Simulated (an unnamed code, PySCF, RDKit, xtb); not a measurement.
# Solving SiNH3OF, step by step

Only the formula SiNH3OF is given (odd number of electrons). Aim: find the structure of lowest free energy at 298.15 K, then its properties.

The funnel: GFN2-xTB relaxations, single points with a density functional, relaxations at PBE0-D3(BJ)/pcseg-1, harmonic vibrations, and a last energy at a higher level. All values are calculated.

6 further runs of the same task are left out: 2 that didn't finish, 4 set aside as unsound or not needed.

## Step 1: Possible bonding patterns

A program enumerates the bonding patterns with one Lewis structure each (two rings at most, one unusual centre or charged pair), with their diastereomers. O–O, O–halogen and N–halogen bonds and N–N–N chains are not drawn. That gives 10 candidates.

```
label             SMILES     spin
 c252   [O-][NH2+][SiH]F  doublet
 c274          N[Si](O)F  doublet
 c458        [O]N[SiH2]F  doublet
 c471           ON[SiH]F  doublet
 c512       [NH]O[SiH2]F  doublet
 c527      N[Si@H]([O])F  doublet
 c852  [NH3+][Si-]([O])F  doublet
 c861     [NH][Si@H](O)F  doublet
 c943        O[N][SiH2]F  doublet
 c983           NO[SiH]F  doublet
```

Candidates are built by distance geometry, with a force field where one applies, in up to four conformers (letters a to d). 11 starts with atoms placed at random are added, to find patterns that the rules miss.

## Step 2: Search with GFN2-xTB

All 26 starts are relaxed the same way. One of them, c212 (atoms placed at random), in full:

start.xyz reads:

```xyz
7
c212
F      0.592050     0.046270    -1.778470
N      1.008960     1.160450     0.124520
O     -0.479380     0.260390    -0.588730
Si     0.425550    -0.467400     1.681270
H      0.976180    -0.540240     0.278270
H      0.393660     0.043540    -0.818740
H      1.674300    -1.047320     1.140340
```

Started as:

```
$ xtb start.xyz --gfn 2 --opt --uhf 1
```

The program printed, shortened:

```text
* xtb version 6.7.1
[...]
          :  # basis functions                  25          :
[...]
          :  # electrons                        25          :
[...]
          :  Hamiltonian                  GFN2-xTB          :
[...]
          :  net charge                          0          :
          :  unpaired electrons                  1          :
[...]
   *** convergence criteria satisfied after 19 iterations ***
[...]
   *** GEOMETRY OPTIMIZATION CONVERGED AFTER 38 ITERATIONS ***
[...]
   *** convergence criteria satisfied after 3 iterations ***
[...]
         ::                     SUMMARY                     ::
         :::::::::::::::::::::::::::::::::::::::::::::::::::::
         :: total energy             -14.840635819791 Eh    ::
         :: gradient norm              0.000680652358 Eh/a0 ::
         :: HOMO-LUMO gap              1.914338737042 eV    ::
         ::.................................................::
         :: SCC energy               -14.898547476151 Eh    ::
         :: -> isotropic ES            0.066184123959 Eh    ::
         :: -> anisotropic ES         -0.005395997412 Eh    ::
         :: -> anisotropic XC         -0.007336727367 Eh    ::
         :: -> dispersion             -0.002857076363 Eh    ::
         :: repulsion energy           0.057911656360 Eh    ::
         :: add. restraining           0.000000000000 Eh    ::
         :: total charge              -0.000000000000 e     ::
         :::::::::::::::::::::::::::::::::::::::::::::::::::::
[...]
        13        1.0000           -0.3620425              -9.8517 (HOMO)
        14                         -0.2916918              -7.9373 (LUMO)
[...]
     #   Z          covCN         q      C6AA      α(0)
     1   9 F        0.736    -0.500    14.859     4.552
     2   7 N        2.600    -0.064    22.500     7.045
     3   8 O        0.951    -0.428    22.203     6.320
     4  14 Si       1.743     0.429   183.105    28.760
     5   1 H        0.859     0.187     1.176     1.699
     6   1 H        0.757     0.404     0.486     1.099
     7   1 H        0.913    -0.027     3.581     2.960
[...]
     #   Z sym  total        # sym  WBO       # sym  WBO       # sym  WBO
 ---------------------------------------------------------------------------
     1   9 F    0.753 --     6 H    0.692
     2   7 N    3.498 --     3 O    1.304     4 Si   1.205     5 H    0.919
     3   8 O    1.801 --     2 N    1.304     4 Si   0.246     6 H    0.144
     4  14 Si   2.369 --     2 N    1.205     7 H    0.893     3 O    0.246
     5   1 H    0.965 --     2 N    0.919
     6   1 H    0.837 --     1 F    0.692     3 O    0.144
     7   1 H    0.997 --     4 Si   0.893
 ---------------------------------------------------------------------------
[...]
molecular dipole:
                 x           y           z       tot (Debye)
 q only:        0.881      -0.207       2.654
   full:        0.974      -0.504       2.614       7.205
molecular quadrupole (traceless):
[...]
          | TOTAL ENERGY              -14.840635819791 Eh   |
          | GRADIENT NORM               0.000680652358 Eh/α |
          | HOMO-LUMO GAP               1.914338737042 eV   |
           -------------------------------------------------
[...]
```

## Step 3: Distinct minima at GFN2-xTB

26 of the 26 relaxations converged; 4 ended on a minimum already found. 22 distinct structures remain:

```
label             start          SMILES after     spin  energy (kcal/mol)        note
c274a  drawn and random             N[Si](O)F  doublet                0.0            
c274b             drawn             N[Si](O)F  doublet                3.1            
 c631            random  [NH2][SiH]([O])[F] ‡  doublet                6.8            
c527a             drawn  [NH2][SiH]([O])[F] ‡  doublet               10.7            
c861a             drawn        [NH][Si@H](O)F  doublet               12.7            
c852a             drawn   [NH3][Si]([O])[F] ‡  doublet               15.2            
 c712            random   [FH].[NH2][Si][O] ‡  doublet               41.3  fell apart
c512a             drawn          [NH]O[SiH2]F  doublet               41.8            
c458a             drawn           [O]N[SiH2]F  doublet               45.4            
 c531  random and drawn              NO[SiH]F  doublet               46.7            
 c519            random           F.[NH][Si]O  doublet               47.0  fell apart
c983a             drawn              NO[SiH]F  doublet               48.8            
 c672            random   [FH].[NH][SiH][O] ‡  doublet               48.9  fell apart
c943a             drawn           O[N][SiH2]F  doublet               52.3            
c943b             drawn           O[N][SiH2]F  doublet               53.2            
c943c  drawn and random           O[N][SiH2]F  doublet               54.3            
c471b             drawn              ON[SiH]F  doublet               59.4            
c471a             drawn              ON[SiH]F  doublet               61.6            
 c216            random    [F][SiH3].[N][O] ‡  doublet               90.9  fell apart
 c961            random  [FH].[N][Si].[OH2] ‡  doublet              101.6  fell apart
 c005            random           F.O[N][SiH]  doublet              112.4  fell apart
 c212            random           F.[O]N[SiH]  doublet              120.5  fell apart
```

‡ marks the bonded skeleton alone, with all bonds drawn single: no Lewis structure was assigned that passes a check against the bond lengths.

GFN2-xTB has no spin polarisation, so it can't rank spin states and is rough for open shells.

## Step 4: Single points on the low minima

A choice of the minima (the low ones first, few conformers of a pattern, up to a cap) and the lowest that fell apart get a single point at r2SCAN-D4/def2-SVP on the tight-binding geometry, and one at HF/STO-3G for comparison. The first, c274a:

input.yaml reads:

```yaml
crystal:
  periodic: [false, false, false]
  atoms:
    - {symbol: F, position_ang: [1.467987, 0.037019, 0.994629]}
    - {symbol: "N", position_ang: [-1.127523, 0.028094, 1.180691]}
    - {symbol: O, position_ang: [0.320315, 2.386400, 0.954701]}
    - {symbol: Si, position_ang: [0.273272, 0.929962, 1.644781]}
    - {symbol: H, position_ang: [-1.101236, -0.970379, 1.311686]}
    - {symbol: H, position_ang: [-2.035703, 0.387592, 1.423815]}
    - {symbol: H, position_ang: [0.389992, 2.467464, -0.000362]}
basis:
  gaussian: {orbitals: def2-SVP}
magnetization: {spin_polarized: true, initial_magnetization: 1}
hamiltonian: {xc: r2scan, dispersion: d4}
scf: {lower_state_search: "off"}
```

Started as:

```
$ dft run input.yaml --threads 1 --pin off --max-ram 2610MiB --events-out events.jsonl --progress --plain --runs-dir runs
```

The program printed, shortened:

```text
Warning: RAYON_NUM_THREADS=1 ignored (pool sized by the plan → 1); use --threads N
Functional definition: r2SCAN
  name "r2SCAN"
[...]
833 factors; their error is unknown
[...]
mean field -14171.42325701 eV, -520.7901989596 hartree, gradient 3.2e-6 eV, S^2 0.752794; 0 other end points of the search recorded, 0 dependent functions left out
reference -14171.42326733 eV, -520.7901993388 hartree; 21, 20 occupied and 54, 55 virtual orbitals, 833 factors
Total energy: -14171.45058725 eV, -520.7912033271 hartree
Checks for a lower state left out: stability, starts, cluster_reference, orbital_swaps, neighbouring_geometries, increment
```

Wall time 6.3 s (1 thread of AMD EPYC (Zen 3), shared host).

Relative energies in kcal/mol, each column from its lowest structure that stays in one piece:

```
label                SMILES     spin  GFN2-xTB  HF/STO-3G  r2SCAN-D4/def2-SVP
c274a             N[Si](O)F  doublet       0.0        0.1                 0.0
c274b             N[Si](O)F  doublet       3.1        0.0                 0.7
c861a        [NH][Si@H](O)F  doublet      12.7        2.5                20.5
c527a  [NH2][SiH]([O])[F] ‡  doublet      10.7        2.1                21.5
c852a   [NH3][Si]([O])[F] ‡  doublet      15.2       44.1                23.0
 c631  [NH2][SiH]([O])[F] ‡  doublet       6.8       13.9                34.0
 c712   [FH].[NH2][Si][O] ‡  doublet      41.3       78.6                66.8
```

‡ marks the bonded skeleton alone, with all bonds drawn single: no Lewis structure was assigned that passes a check against the bond lengths.

## Step 5: Relaxing the best candidates

3 candidates are relaxed at PBE0-D3(BJ)/pcseg-1 (chosen among the lowest in one piece); 1 did not finish. The first, c274a:

input.yaml reads:

```yaml
basis:
  gaussian: {orbitals: pcseg-1.json}
crystal:
  periodic: [false, false, false]
  atoms:
    - symbol: F
      position_ang: [1.467987, 0.037019, 0.994629]
    - symbol: "N"
      position_ang: [-1.127523, 0.028094, 1.180691]
    - symbol: O
      position_ang: [0.320315, 2.386400, 0.954701]
    - symbol: Si
      position_ang: [0.273272, 0.929962, 1.644781]
    - symbol: H
      position_ang: [-1.101236, -0.970379, 1.311686]
    - symbol: H
      position_ang: [-2.035703, 0.387592, 1.423815]
    - symbol: H
      position_ang: [0.389992, 2.467464, -0.000362]
magnetization: {spin_polarized: true, initial_magnetization: 1}
hamiltonian: {xc: {name: PBE0}, dispersion: d3bj}
relax: {f_tol: 0.003}
```

The basis set pcseg-1 is read from a file made from the Basis Set Exchange's data (not shown).

Started as:

```
$ dft run input.yaml --threads 1 --pin off --max-ram 2610MiB --events-out events.jsonl --progress --plain --runs-dir runs
```

The program printed, shortened:

```text
Warning: RAYON_NUM_THREADS=1 ignored (pool sized by the plan → 1); use --threads N
[...]
Functional definition: PBE0
  name "PBE0"
[...]
779 factors; integrals over basis functions are off by at most 4.0e-4 eV
[...]
mean field -14171.02815712 eV, -520.7756793061 hartree, gradient 5.7e-5 eV, S^2 0.752004; 0 other end points of the search recorded, 0 dependent functions left out
[...]
reference -14171.02818671 eV, -520.7756803936 hartree; 21, 20 occupied and 54, 55 virtual orbitals, 779 factors
relax step   1: F+E_penalty+E_count = -14171.12781158 eV  Δ(F+E_penalty+E_count) = +0.000e0 eV  max|allowed force component| = 1.300e0 eV/Å  Δτ_max = 0.0000 Å  (29 SCF iters, accepted)
[...]
relax step   4: F+E_penalty+E_count = -14171.17556144 eV  Δ(F+E_penalty+E_count) = -2.115e-3 eV  max|allowed force component| = 7.261e-2 eV/Å  Δτ_max = 0.0271 Å  (34 SCF iters, accepted)
[...]
mean field -14171.08005256 eV, -520.7775864285 hartree, gradient 2.3e-5 eV, S^2 0.751871; 1 other end points of the search recorded, 0 dependent functions left out
[...]
reference -14171.08008215 eV, -520.7775875161 hartree; 21, 20 occupied and 54, 55 virtual orbitals, 779 factors
Total energy: -14171.18003262 eV, -520.7812606280 hartree
Atom 0 at     1.532566    -0.045397     1.083162 Å, force    -0.000659     0.000254     0.000256 eV/Å
Atom 1 at    -1.097092     0.068458     1.161238 Å, force    -0.000675    -0.000108    -0.000303 eV/Å
Atom 2 at     0.356675     2.402919     0.954133 Å, force     0.000031     0.000017    -0.002253 eV/Å
Atom 3 at     0.329271     0.904227     1.657608 Å, force     0.000821     0.000455    -0.000389 eV/Å
Atom 4 at    -1.110513    -0.943482     1.244267 Å, force     0.000261    -0.000248     0.000084 eV/Å
Atom 5 at    -2.000517     0.459720     1.406840 Å, force    -0.000150    -0.000235     0.000072 eV/Å
Atom 6 at     0.176714     2.419707     0.002692 Å, force     0.000371    -0.000135     0.002533 eV/Å
Dipole moment:    -0.561573    -0.131515    -0.033983 e Å
```

Wall time 2.2 min (1 thread of AMD EPYC (Zen 3), shared host).

Energy change by step (eV): 0.0000, -0.0303, -0.0456, -0.0477, -0.0359, -0.0499, -0.0508, -0.0520, -0.0519, -0.0522, -0.0522, -0.0522, -0.0522.

After the run. Bond lengths: F1–Si4 1.637 Å, N2–Si4 1.726 Å, O3–Si4 1.656 Å, N2–H5 1.015 Å, N2–H6 1.015 Å, O3–H7 0.968 Å. Angles: F1–Si4–N2 103.0°, F1–Si4–O3 111.3°, N2–Si4–O3 109.3°, Si4–N2–H5 118.0°, Si4–N2–H6 118.6°, Si4–O3–H7 115.5°, H5–N2–H6 110.7°.

## Step 6: Ranking at PBE0-D3(BJ)/pcseg-1

| label | spin | r2SCAN-D4/def2-SVP (kcal/mol) | PBE0-D3(BJ)/pcseg-1, relaxed (kcal/mol) | time |
| --- | --- | --- | --- | --- |
| c274a | doublet | 0.0 | 0.0 | 2.2 min |
| c274b | doublet | 0.7 | 1.2 | 2 min |

c274a: Bond lengths: F1–Si4 1.637 Å, N2–Si4 1.726 Å, O3–Si4 1.656 Å, N2–H5 1.015 Å, N2–H6 1.015 Å, O3–H7 0.968 Å. Angles: F1–Si4–N2 103.0°, F1–Si4–O3 111.3°, N2–Si4–O3 109.3°, Si4–N2–H5 118.0°, Si4–N2–H6 118.6°, Si4–O3–H7 115.5°, H5–N2–H6 110.7°.

c274b: Bond lengths: F1–Si4 1.633 Å, N2–Si4 1.715 Å, O3–Si4 1.659 Å, N2–H5 1.017 Å, N2–H6 1.013 Å, O3–H7 0.965 Å. Angles: F1–Si4–N2 114.5°, F1–Si4–O3 102.3°, N2–Si4–O3 108.4°, Si4–N2–H5 119.8°, Si4–N2–H6 120.3°, Si4–O3–H7 114.5°, H5–N2–H6 111.4°.

## Step 7: Harmonic analysis of the finalists

The lowest few in one piece go on as finalists. Harmonic vibrations at PBE0-D3(BJ)/pcseg-1 test each finalist and give the zero-point energy and the thermal terms. The first, c274a:

input.yaml reads:

```yaml
crystal:
  periodic: [false, false, false]
  atoms:
    - {symbol: F, position_ang: [1.532566, -0.045397, 1.083162]}
    - {symbol: N, position_ang: [-1.097092, 0.068458, 1.161238]}
    - {symbol: O, position_ang: [0.356675, 2.402919, 0.954133]}
    - {symbol: Si, position_ang: [0.329271, 0.904227, 1.657608]}
    - {symbol: H, position_ang: [-1.110513, -0.943482, 1.244267]}
    - {symbol: H, position_ang: [-2.000517, 0.459720, 1.406840]}
    - {symbol: H, position_ang: [0.176714, 2.419707, 0.002692]}
basis:
  gaussian: {orbitals: pcseg-1.json}
magnetization: {spin_polarized: true, initial_magnetization: 1}
hamiltonian: {xc: pbe0, dispersion: d3bj}
scf: {lower_state_search: "off"}
phonons: {}
```

The basis set pcseg-1 is read from a file made from the Basis Set Exchange's data (not shown).

Started as:

```
$ dft run input.yaml --threads 1 --pin off --max-ram 2610MiB --events-out events.jsonl --progress --plain --runs-dir runs
```

The program printed, shortened:

```text
Warning: RAYON_NUM_THREADS=1 ignored (pool sized by the plan → 1); use --threads N
Functional definition: PBE0
  name "PBE0"
[...]
778 factors; integrals over basis functions are off by at most 4.1e-4 eV
[...]
mean field -14171.08003745 eV, -520.7775858732 hartree, gradient 7.8e-6 eV, S^2 0.751871; 0 other end points of the search recorded, 0 dependent functions left out
[...]
reference -14171.08006704 eV, -520.7775869608 hartree; 21, 20 occupied and 54, 55 virtual orbitals, 778 factors
[...]
778 factors; integrals over basis functions are off by at most 4.1e-4 eV
mean field -14171.07999107 eV, -520.7775841689 hartree, gradient 2.9e-6 eV, S^2 0.751873; 0 other end points of the search recorded, 0 dependent functions left out
[...]
reference -14171.08002066 eV, -520.7775852564 hartree; 21, 20 occupied and 54, 55 virtual orbitals, 778 factors
[...]
778 factors; integrals over basis functions are off by at most 4.1e-4 eV
[...]
Total energy: -14171.18001751 eV, -520.7812600728 hartree
Atom 0 at     1.532566    -0.045397     1.083162 Å, force    -0.000669     0.000257     0.000296 eV/Å
Atom 1 at    -1.097092     0.068458     1.161238 Å, force    -0.000733    -0.000117    -0.000297 eV/Å
Atom 2 at     0.356675     2.402919     0.954133 Å, force     0.000064     0.000072    -0.002231 eV/Å
Atom 3 at     0.329271     0.904227     1.657608 Å, force     0.000887     0.000450    -0.000451 eV/Å
Atom 4 at    -1.110513    -0.943482     1.244267 Å, force     0.000256    -0.000239     0.000081 eV/Å
Atom 5 at    -2.000517     0.459720     1.406840 Å, force    -0.000153    -0.000266     0.000066 eV/Å
Atom 6 at     0.176714     2.419707     0.002692 Å, force     0.000347    -0.000157     0.002535 eV/Å
Dipole moment:    -0.561574    -0.131517    -0.033982 e Å
Vibrations: 167.13 193.89 283.22 352.09 387.20 494.67 743.54 787.02 820.82 875.56 936.55 1553.40 3574.34 3679.51 3821.85 cm⁻¹, zero-point energy 1.157442 eV
Checks for a lower state left out: stability, starts, cluster_reference, orbital_swaps, neighbouring_geometries, increment
```

Wall time 3.7 min (1 thread of AMD EPYC (Zen 3), shared host).

## Step 8: Thermal terms of the finalists

At 298.15 K and 1 atm, ideal gas, rigid rotor and harmonic oscillator:

```
label     SMILES     spin  point group  lowest mode (cm⁻¹)  zero-point (kcal/mol)  G − E (kcal/mol)
c274a  N[Si](O)F  doublet           C1                 167                   26.7               8.0
c274b  N[Si](O)F  doublet           C1                 166                   26.7               8.0
```

Chiral structures get −RT ln 2 for their mirror image.

## Step 9: The final energy

Single points at CCSD(T)/def2-SVP + MP2/def2-TZVPP - MP2/def2-SVP on the refined geometries decide the order.

c274a, CCSD(T)/def2-SVP:

input.yaml reads:

```yaml
crystal:
  periodic: [false, false, false]
  atoms:
    - {symbol: F, position_ang: [1.532566, -0.045397, 1.083162]}
    - {symbol: "N", position_ang: [-1.097092, 0.068458, 1.161238]}
    - {symbol: O, position_ang: [0.356675, 2.402919, 0.954133]}
    - {symbol: Si, position_ang: [0.329271, 0.904227, 1.657608]}
    - {symbol: H, position_ang: [-1.110513, -0.943482, 1.244267]}
    - {symbol: H, position_ang: [-2.000517, 0.459720, 1.406840]}
    - {symbol: H, position_ang: [0.176714, 2.419707, 0.002692]}
basis:
  gaussian:
    orbitals: def2-SVP
magnetization:
  spin_polarized: true
  initial_magnetization: 1
correlation:
  method: ccsd_t
  frozen_orbitals: {O: 1, Si: 5, F: 1, "N": 1, H: 0}
scf:
  omitted_lower_state_checks: [cluster_reference]
```

Started as:

```
$ dft run input.yaml --threads 1 --pin off --max-ram 2610MiB --events-out events.jsonl --progress --plain --runs-dir runs
```

The program printed, shortened:

```text
Warning: RAYON_NUM_THREADS=1 ignored (pool sized by the plan → 1); use --threads N
Functional definition: HF
  name "HF"
[...]
723 factors; integrals over basis functions are off by at most 1.2e-3 eV
[...]
mean field -14129.50367854 eV, -519.2496828649 hartree, gradient 2.1e-6 eV, S^2 0.753909; 0 other end points of the search recorded, 0 dependent functions left out
8 core orbitals not correlated: weight in the atoms' cores, before any rotation towards them, 1.000 or more for the frozen orbitals, at most 0.000 for the correlated occupied ones
reference -14129.50367854 eV, -519.2496828649 hartree; 13, 12 occupied and 54, 55 virtual orbitals, 723 factors
second order -16.82198243 eV of doubles, -0.00000000 eV of singles
cycle   1  -16.95999634 eV  change   -1.4e-1 eV  update   8.9e-2
[...]
cycle  10  -17.41173892 eV  change    1.5e-5 eV  update   2.9e-5
perturbative correction -0.35552758 eV, -0.0130653975 hartree
Total energy: -14147.27094504 eV, -519.9026178657 hartree
Checks for a lower state left out: cluster_reference
```

It took 31 s on 1 thread of AMD EPYC (Zen 3), shared host.

## Step 10: c274a at MP2/def2-TZVPP

input.yaml: that of step 9 with these lines changed.

```diff
@@ -1 +1,4 @@
+basis:
+  gaussian:
+    orbitals: def2-TZVPP
 crystal:
@@ -10,5 +13,2 @@
     - {symbol: H, position_ang: [0.176714, 2.419707, 0.002692]}
-basis:
-  gaussian:
-    orbitals: def2-SVP
 magnetization:
@@ -17,5 +17,3 @@
 correlation:
-  method: ccsd_t
+  method: mp2
   frozen_orbitals: {O: 1, Si: 5, F: 1, "N": 1, H: 0}
-scf:
-  omitted_lower_state_checks: [cluster_reference]
```

Started as:

```
$ dft run input.yaml --threads 1 --pin off --max-ram 2610MiB --events-out events.jsonl --progress --plain --runs-dir runs
```

The program printed:

```text
Warning: RAYON_NUM_THREADS=1 ignored (pool sized by the plan → 1); use --threads N
Functional definition: HF
  name "HF"
  exchange = exact_x
  correlation = 0
1082 factors; integrals over basis functions are off by at most 1.2e-3 eV
mean field evaluation 1: about -14135.8371 eV, gradient 3.5e1 eV
mean field evaluation 2: about -14135.8409 eV, gradient 3.5e1 eV
mean field evaluation 4: about -14140.6592 eV, gradient 2.8e0 eV
mean field evaluation 8: about -14140.7648 eV, gradient 2.0e-1 eV
mean field -14140.76570618 eV, -519.6635547467 hartree, gradient 8.1e-6 eV, S^2 0.754162; 0 other end points of the search recorded, 0 dependent functions left out
8 core orbitals not correlated: weight in the atoms' cores, before any rotation towards them, 1.000 or more for the frozen orbitals, at most 0.000 for the correlated occupied ones
reference -14140.76570618 eV, -519.6635547467 hartree; 13, 12 occupied and 156, 157 virtual orbitals, 1082 factors
second order -21.81172016 eV of doubles, -0.00000000 eV of singles
Total energy: -14162.57742634 eV, -520.4651206782 hartree
```

It took 15 s on 1 thread of AMD EPYC (Zen 3), shared host.

[end of part 1 of 2]
